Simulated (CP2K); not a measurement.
# C2H5FOSe (SMILES CC(O)(F)[SeH]): GFN1-xTB

What is the energy difference between two shapes of C2H5FOSe at GFN1-xTB? 

The results are computed with CP2K 2026.2.

2 further runs of the same task are left out: 1 that didn't finish, 1 set aside as unsound or not needed.

## Step 1: The system as given

C2H5FOSe has 10 atoms, charge 0, and is taken as a singlet. SMILES: `CC(O)(F)[SeH]`. The shape comes from a force field and isn't a relaxed structure. This is one conformer, not always the lowest.

Bond lengths: C1–C2 1.469 Å, C2–O3 1.377 Å, C2–F4 1.395 Å, C2–Se5 1.957 Å, C1–H6 1.156 Å, C1–H7 1.140 Å, C1–H8 1.056 Å, O3–H9 1.016 Å, Se5–H10 1.530 Å. Some angles: C1–C2–O3 107.3°, C1–C2–F4 111.8°, C1–C2–Se5 111.3°, O3–C2–F4 109.0°, O3–C2–Se5 110.7°, F4–C2–Se5 106.8°, C2–C1–H6 111.6°, C2–C1–H7 109.8°, C2–C1–H8 113.4°, C2–O3–H9 108.8°.

## Step 2: The energy at GFN1-xTB

Contents of job.inp:

```
&global
  project_name job
  run_type ENERGY
  print_level MEDIUM
&end global
&force_eval
  method QUICKSTEP
  &dft
    charge 0
    multiplicity 1
    &qs
      method XTB
      eps_default 1.0E-10
      &xtb
        gfn_type TBLITE
        &tblite
          method GFN1
        &end tblite
        check_atomic_charges F
      &end xtb
    &end qs
    &poisson
      periodic NONE
      poisson_solver ANALYTIC
    &end poisson
    &scf
      scf_guess ATOMIC
      eps_scf 1.0E-06
      max_scf 150
      added_mos 8
      &diagonalization
        algorithm STANDARD
      &end diagonalization
      &mixing
        method DIRECT_P_MIXING
        alpha 0.4
      &end mixing
      &smear ON
        method FERMI_DIRAC
        electronic_temperature [K] 300
      &end smear
    &end scf
    &print
      &moments
        periodic F
        reference COM
        max_moment 1
      &end moments
      &mo ON
        energies T
        occupation_numbers T
        ndigits 6
        &each
          qs_scf 0
        &end each
        add_last NUMERIC
      &end mo
      &hirshfeld OFF
      &end hirshfeld
    &end print
  &end dft
  &subsys
    &cell
      abc [angstrom] 12.1 10.7 10.2
      periodic NONE
    &end cell
    &coord
      C      4.490950     5.078850     5.155800
      C      5.945650     4.978050     4.974000
      O      6.485750     4.607750     6.185400
      F      6.281850     4.022550     4.014600
      Se     6.704450     6.677450     4.368400
      H      4.212850     5.914750     5.904700
      H      4.002950     5.417650     4.183000
      H      4.043450     4.174350     5.466200
      H      7.478650     4.429550     6.060900
      H      8.097050     6.059350     4.234000
    &end coord
  &end subsys
&end force_eval
```

The run is started by

```bash
OMP_NUM_THREADS=1 cp2k.psmp -i job.inp > job.out 2>&1
```

Log:

```text
CP2K| version string:                                       CP2K version 2026.2
[...]
 GLOBAL| Method name                                                        CP2K
[...]
 GLOBAL| Run type                                                         ENERGY
[...]
                             - Atoms:                                         10
[...]
                             - Spherical basis functions:                     35
[...]
 Number of electrons:                                                         32
[...]
  *** SCF run converged in    13 steps ***
[...]
  Fermi energy:                                                -0.24414237553610
[...]
 TB_DIPOLE| Moment [Debye]          0.39665071       1.53439634       0.14027657
 TB_DIPOLE| Derivative [a.u.]       0.00000000       0.00000000       0.00000000
[...]
 ENERGY| Total FORCE_EVAL ( QS ) energy [hartree]            -20.117616011595860
[...]
```

Wall time 0.4 s (1 thread of Arm Neoverse N1, shared host); peak memory 0.14 GiB.

## Step 3: The distorted shape

Contents of calc.inp:

```
&FORCE_EVAL
   METHOD Quickstep
   &DFT
      &QS
         METHOD XTB
         EPS_DEFAULT 1.0E-10
         &XTB
            GFN_TYPE TBLITE
            &TBLITE
               METHOD GFN1
            &END TBLITE
            CHECK_ATOMIC_CHARGES F
         &END XTB
      &END QS
      &POISSON
         PERIODIC NONE
         POISSON_SOLVER ANALYTIC
      &END POISSON
      &SCF
         SCF_GUESS ATOMIC
         EPS_SCF 1.0E-06
         MAX_SCF 150
         ADDED_MOS 8
         &DIAGONALIZATION
            ALGORITHM STANDARD
         &END DIAGONALIZATION
         &MIXING
            METHOD DIRECT_P_MIXING
            ALPHA 0.4
         &END MIXING
         &SMEAR ON
            METHOD FERMI_DIRAC
            ELECTRONIC_TEMPERATURE [K] 300
         &END SMEAR
      &END SCF
      &PRINT
         &MOMENTS
            PERIODIC F
            REFERENCE COM
            MAX_MOMENT 1
         &END MOMENTS
         &MO ON
            ENERGIES T
            OCCUPATION_NUMBERS T
            NDIGITS 6
            &EACH
               QS_SCF 0
            &END EACH
            ADD_LAST NUMERIC
         &END MO
         &HIRSHFELD OFF
         &END HIRSHFELD
      &END PRINT
   &END DFT
   &SUBSYS
      &CELL
         ABC 12.1 10.8 10.1
         PERIODIC NONE
      &END CELL
      &COORD
         C      4.596384     5.067200     5.030822
         C      5.905233     5.035562     5.012924
         O      6.504185     4.709324     6.090407
         F      6.275720     4.022180     4.009592
         Se     6.643953     6.777820     4.123480
         H      4.039224     6.000406     5.810776
         H      4.012814     5.241082     4.188815
         H      4.049284     4.198362     5.290104
         H      7.371310     4.482032     5.947544
         H      8.087186     6.052028     4.184615
      &END COORD
   &END SUBSYS
&END FORCE_EVAL

&GLOBAL
   PROJECT_NAME calc
   RUN_TYPE ENERGY
   PRINT_LEVEL MEDIUM
&END GLOBAL
```

The run is started by

```bash
OMP_NUM_THREADS=1 cp2k.psmp -i calc.inp -o calc.out
```

Log:

```text
CP2K| version string:                                       CP2K version 2026.2
[...]
 GLOBAL| Method name                                                        CP2K
[...]
 GLOBAL| Run type                                                         ENERGY
[...]
                             - Atoms:                                         10
[...]
                             - Spherical basis functions:                     35
[...]
 Number of electrons:                                                         32
[...]
  *** SCF run converged in    13 steps ***
[...]
  Fermi energy:                                                -0.26001338190813
[...]
 TB_DIPOLE| Moment [Debye]         -0.16292687       1.25772122       0.82335480
 TB_DIPOLE| Derivative [a.u.]       0.00000000       0.00000000       0.00000000
[...]
 ENERGY| Total FORCE_EVAL ( QS ) energy [hartree]            -20.040231552720719
[...]
```

It took 0.4 s on 1 thread of Arm Neoverse N1, shared host; peak memory 0.14 GiB.

## Step 4: Results

At GFN1-xTB:

| quantity | value |
| --- | --- |
| first shape: total energy | -20.11762 Eh |
| first shape: dipole moment (from atomic charges alone) | 1.59 D |
| first shape: HOMO energy | -10.83 eV |
| first shape: LUMO energy | -5.77 eV |
| first shape: HOMO–LUMO gap | 5.06 eV |
| distorted shape: total energy | -20.04023 Eh |
| distorted shape: dipole moment (from atomic charges alone) | 1.51 D |
| distorted shape: HOMO energy | -10.53 eV |
| distorted shape: LUMO energy | -6.20 eV |
| distorted shape: HOMO–LUMO gap | 4.33 eV |
| energy change with the atoms displaced | 2.106 eV |

With the atoms displaced the energy rises by 2.11 eV (49 kcal/mol). The first shape isn't relaxed at this level, so the change isn't measured from a minimum. The dipole (first shape) comes from point charges on the atoms alone, without atomic dipoles, so it is partial. The dipole (distorted shape) comes from point charges on the atoms alone, without atomic dipoles, so it is partial.
